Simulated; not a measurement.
**FIn (charge +1): single point from an input written key by key**

The task is a single point from an input written key by key, for FIn (charge +1).

All numbers are computed with an electronic-structure code, driven from Python. Level of theory: r2SCAN/def2-SVP.

**1. The structure**

Bond lengths: In1–F2 2.105 Å.

The script reads fin.yaml:

```yaml
crystal:
  periodic: [false, false, false]
  atoms:
    - { symbol: In, position_ang: [0.0, 0.0, 0.0] }
    - { symbol: F, position_ang: [0.0, 0.0, 2.105] }
magnetization:
  spin_polarized: true
  initial_magnetization: 1
total_charge: 1
basis:
  gaussian: { orbitals: def2-SVP }
hamiltonian:
  xc: r2scan
output:
  forces: true
```

**2. Script**

The input, fin_deck.py:

```python
# -*- coding: utf-8 -*-
import dft as az
import numpy as np
import pandas as pd

session = az.Session.from_deck("fin.yaml")
summary = session.plan(threads=1).execute().report

for key in ("converged", "free_energy_ev", "reference_energy_ev", "n_frozen", "n_occupied", "n_virtual"):
    print(f"{key:22s} {summary[key]}")
symbols = ["In", "F"]
state = summary["mean_field"]["state"]
print(f"mean field: {state['energy']['hartree']:.7f} Ha, <S^2> = {abs(state['spin_squared']):.4f}, stability: {state.get('stability', {}).get('kind')}")

print("forces (eV/A)")
for symbol, f in zip(symbols, summary["forces_ev_ang"]):
    print(f"  {symbol:2s} {f[0]:9.4f} {f[1]:9.4f} {f[2]:9.4f}")
charges = summary["charge_distribution"]
table = pd.DataFrame({"atom": symbols, "mulliken": charges["mulliken_charges_e"], "lowdin": charges["lowdin_charges_e"]})
print(table.round(3).to_string())
print("dipole (e A):", np.round(charges["dipole_moment_e_ang"], 4) + 0.0)
```

**3. Launch**

The run is started by

```console
$ python fin_deck.py
```

Standard output:

```text
converged              True
free_energy_ev         -7880.623032820062
reference_energy_ev    -7880.623032820062
n_frozen               0
n_occupied             [15, 14]
n_virtual              [25, 26]
mean field: -289.6075548 Ha, <S^2> = 0.7613, stability: minimum
forces (eV/A)
  In    0.0000   -0.0000    1.7585
  F    -0.0000    0.0000   -1.7585
  atom  mulliken  lowdin
0   In     1.215   1.014
1    F    -0.215  -0.014
dipole (e A): [ 0.     0.    -0.774]
```

It took 4.9 s on 1 thread of Arm Neoverse V1, shared host; peak memory 0.22 GiB.

**4. What the engine kept of the run**

The report of the run holds:

```tsv
item	value
SCF cycles in all	35
orbitals	40
total energy (eV)	-7880.62303
```

**5. What came out**

| quantity | value |
| --- | --- |
| total energy | -7880.6230 eV |
| largest force | 1.759 eV/Å |
| <S²> of the mean field (pure state) | 0.761 (0.75) |

**Reading.** Forces reach 1.76 eV/Å, so the atoms aren't at rest. Reading the output:
- Total energies depend on the basis set; only differences at equal settings carry meaning.
- The geometry is a force-field or estimated start, not a minimum of this method, and the basis set is short of its limit.
- The species is open-shell (spin multiplicity 2).
- The Löwdin charges here are taken after orthogonalising the functions within each atom; they differ from plain Löwdin charges, and their signs can be unphysical.
- An ion's dipole depends on the origin; the program takes it about the centre of nuclear charge.
- The spin state was assumed, and another may lie lower. The dipole of an ion depends on the origin.
